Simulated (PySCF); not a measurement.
# BBr2Cl (dibromo(chloro)borane) at 4 levels

Wanted: a comparison of 4 runs (BHLYP/6-31G*, BLYP/6-31G*, r2SCAN/6-31G*, revPBE/6-31G*) of BBr2Cl (dibromo(chloro)borane). 

The calculation is run with PySCF 2.14.0.

6 further runs of the same task are left out: 3 that didn't finish, 3 set aside as unsound or not needed.

## Step 1: The system as given

BBr2Cl: 4 atoms, total charge 0, spin state singlet. SMILES: `ClB(Br)Br`. The shape is that of a PBE0-D4/def2-TZVP optimisation.

Bond lengths: Cl1–B2 1.732 Å, B2–Br3 1.899 Å, B2–Br4 1.899 Å. Angles: Cl1–B2–Br3 120.0°, Cl1–B2–Br4 120.0°, Br3–B2–Br4 119.9°.

## Step 2: A single-point energy at BHLYP/6-31G(d) (spherical functions) (run 1)

File calc.py:

```python
from pyscf import gto, dft

mol = gto.Mole()
mol.atom = '''
Cl      -0.203300      -1.644940       0.633550
B       -0.004820      -0.039040       0.015030
Br       1.283490       1.123730       0.785650
Br      -1.075360       0.560270      -1.434250
'''
mol.max_memory = 1860
mol.spin = 0
mol.basis = '6-31g*'
mol.verbose = 3
mol.build()

ks = dft.RKS(mol)
ks.xc = 'bhandhlyp'
ks.grids.level = 5
ks.conv_tol = 1e-10
ks.kernel()
if not ks.converged:
    ks = ks.newton().run(ks.mo_coeff, ks.mo_occ)

e_final = ks.e_tot
print('E = %.10f Eh' % e_final)
```

Run with:

```
$ OMP_NUM_THREADS=1 python calc.py
```

The log of the run:

```text
converged SCF energy = -5632.79969794722
E = -5632.7996979472 Eh
```

Wall time 18 s (1 thread of Intel Xeon Platinum 8259CL at 2.50GHz (Skylake/Cascade Lake), shared host); peak memory 0.52 GiB.

## Step 3: A single-point energy at BLYP/6-31G(d) (spherical functions) (run 2)

File input.py:

```python
from pyscf import gto, dft

mol = gto.M(
    atom='''
Cl    -0.384181    -3.108486     1.197236
B     -0.009108    -0.073775     0.028403
Br     2.425445     2.123542     1.484663
Br    -2.032136     1.058757    -2.710340
''',
    verbose=4,
    max_memory=1860,
    unit='bohr',
    spin=0,
    basis='6-31g*',
)

mf = dft.RKS(mol, xc='blyp')
mf.grids.level = 5
mf.conv_tol = 1e-10
mf.kernel()
if not mf.converged:
    mf = mf.newton().run(mf.mo_coeff, mf.mo_occ)

e_final = mf.e_tot
print('E(%s) = %.9f' % ('BLYP', e_final))
```

Run with:

```
$ OMP_NUM_THREADS=1 python input.py
```

The log of the run:

```text
PySCF version 2.14.0

[... 74 lines left out ...]
converged SCF energy = -5632.86131207254
E(BLYP) = -5632.861312073
```

Wall time 18 s (1 thread of Intel Xeon Platinum 8259CL at 2.50GHz (Skylake/Cascade Lake), shared host); peak memory 0.52 GiB.

Run 3 isn't shown in full; the table further down has it.

## Step 4: A single-point energy at revPBE/6-31G(d) (spherical functions) (run 4)

File geometry.xyz:

```xyz
4

Cl    -0.203300    -1.644940     0.633550
B     -0.004820    -0.039040     0.015030
Br     1.283490     1.123730     0.785650
Br    -1.075360     0.560270    -1.434250
```

File calc.py:

```python
from pyscf import gto, dft

molecule = gto.M(
    atom='geometry.xyz',
    max_memory=1860,
    basis='6-31g*',
    charge=0,
    verbose=3,
)

mf = dft.RKS(molecule, xc='revpbe')
mf.conv_tol = 1e-10
mf.grids.level = 5
mf.kernel()
if not mf.converged:
    mf = mf.newton().run(mf.mo_coeff, mf.mo_occ)

etot = mf.e_tot
print('E(%s) = %.9f' % ('REVPBE', etot))
```

Run with:

```
$ OMP_NUM_THREADS=1 python calc.py
```

The log of the run:

```text
converged SCF energy = -5632.3028739768
E(REVPBE) = -5632.302873977
```

Wall time 19 s (1 thread of Intel Xeon Platinum 8259CL at 2.50GHz (Skylake/Cascade Lake), shared host); peak memory 0.52 GiB.

## Step 5: All runs side by side

```tsv
run	level	energy (Eh)	dipole moment (D)	HOMO energy (eV)	LUMO energy (eV)	wall time
1	BHLYP/6-31G* (spherical functions)	-5632.799698	0.05	-9.58	-0.88	18 s
2	BLYP/6-31G* (spherical functions)	-5632.861312	0.01	-6.87	-2.53	18 s
3	r2SCAN/6-31G* (spherical functions)	-5632.746429	0.04	-7.47	-2.59	26 s
4	revPBE/6-31G* (spherical functions)	-5632.302874	0.04	-7.05	-2.69	19 s
```

## Step 6: Summary of results

| quantity | value |
| --- | --- |
| run 4: total energy | -5632.30287 Eh |
| run 4: dipole moment | 0.04 D |
| run 4: HOMO energy | -7.05 eV |
| run 4: LUMO energy | -2.69 eV |
| run 4: HOMO–LUMO gap | 4.37 eV |

**Reading.** The HOMO–LUMO gap runs from 4.34 eV (BLYP/6-31G*) to 8.70 eV (BHLYP/6-31G*). Totals of different functionals can't be ranked against each other. All runs together took 80 s, the longest 26 s.
